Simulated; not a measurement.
# Be2C: the cost of one run

Computed with an electronic-structure code (DFT r²SCAN, all-electron LAPW, scalar-relativistic unless said, unless a step's input says otherwise).

### Step 1. The structure to begin with

The structure is cubic, space group Fm-3m (No. 225). Conventional cell: a = 4.321 Å, b = 4.321 Å, c = 4.321 Å, α = 90.00°, β = 90.00°, γ = 90.00°. Around Be (site symmetry -43m) lie 4 C at 1.87 Å. C (site symmetry m-3m) has 8 Be at 1.87 Å as nearest neighbours.

Coordinates:

```cif
data_structure
_symmetry_space_group_name_H-M 'P 1'
_symmetry_Int_Tables_number 1
_cell_length_a 3.0554
_cell_length_b 3.0554
_cell_length_c 3.0554
_cell_angle_alpha 60.000
_cell_angle_beta 60.000
_cell_angle_gamma 60.000
_cell_volume 20.17
loop_
_atom_site_label
_atom_site_type_symbol
_atom_site_fract_x
_atom_site_fract_y
_atom_site_fract_z
_atom_site_occupancy
Be1 Be 0.25000 0.25000 0.25000 1
Be2 Be 0.75000 0.75000 0.75000 1
C1 C 0.00000 0.00000 0.00000 1
```

Cartesian axes are those of the input's lattice vectors. The structure goes back to a database entry.

### Step 2. Reference run, fine mesh, LAPW

File input.yaml:

```yaml
crystal:
  lattice:
    - [0.0, 2.16046390169, 2.16046390169]
    - [2.16046390169, 0.0, 2.16046390169]
    - [2.16046390169, 2.16046390169, 0.0]
  atoms:
    - { symbol: Be, position: [0.25, 0.25, 0.25] }
    - { symbol: Be, position: [0.75, 0.75, 0.75] }
    - { symbol: C, position: [0.0, 0.0, 0.0] }
kpoints:
  mp_grid: { grid: [8, 8, 8] }
scf:
  occupations: { method: fixed }
hamiltonian:
  xc: r2scan
  pseudopotentials: { kind: all_electron, lapw: { basis_error: 0.001 } }
output:
  forces: true
  stress: true
  eigenvalues: true
  eigenstates:
    nscf_kmesh: { grid: [14, 14, 14] }
    de_dk: true
    e_range: [-9, 11.53148013234]
  optics:
    e_range: [0, 25]
    de: 0.2
    sigma: 0.1
    bands: { spectra_wanted_up_to: 25 }
    nscf_kmesh: { grid: [14, 14, 14] }
checkpoint:
  write: ck
  write_wavefunctions: false
```

Command:

```bash
dft run input.yaml --threads 1 --pin off --max-ram 3072MiB --backend cpu --events-out ev --progress --plain --runs-dir out
```

What time and memory should one allow on 1 thread of AMD EPYC 9R45 (Zen 5), shared host?

About 6.5 s, with a peak of 0.34 GiB.
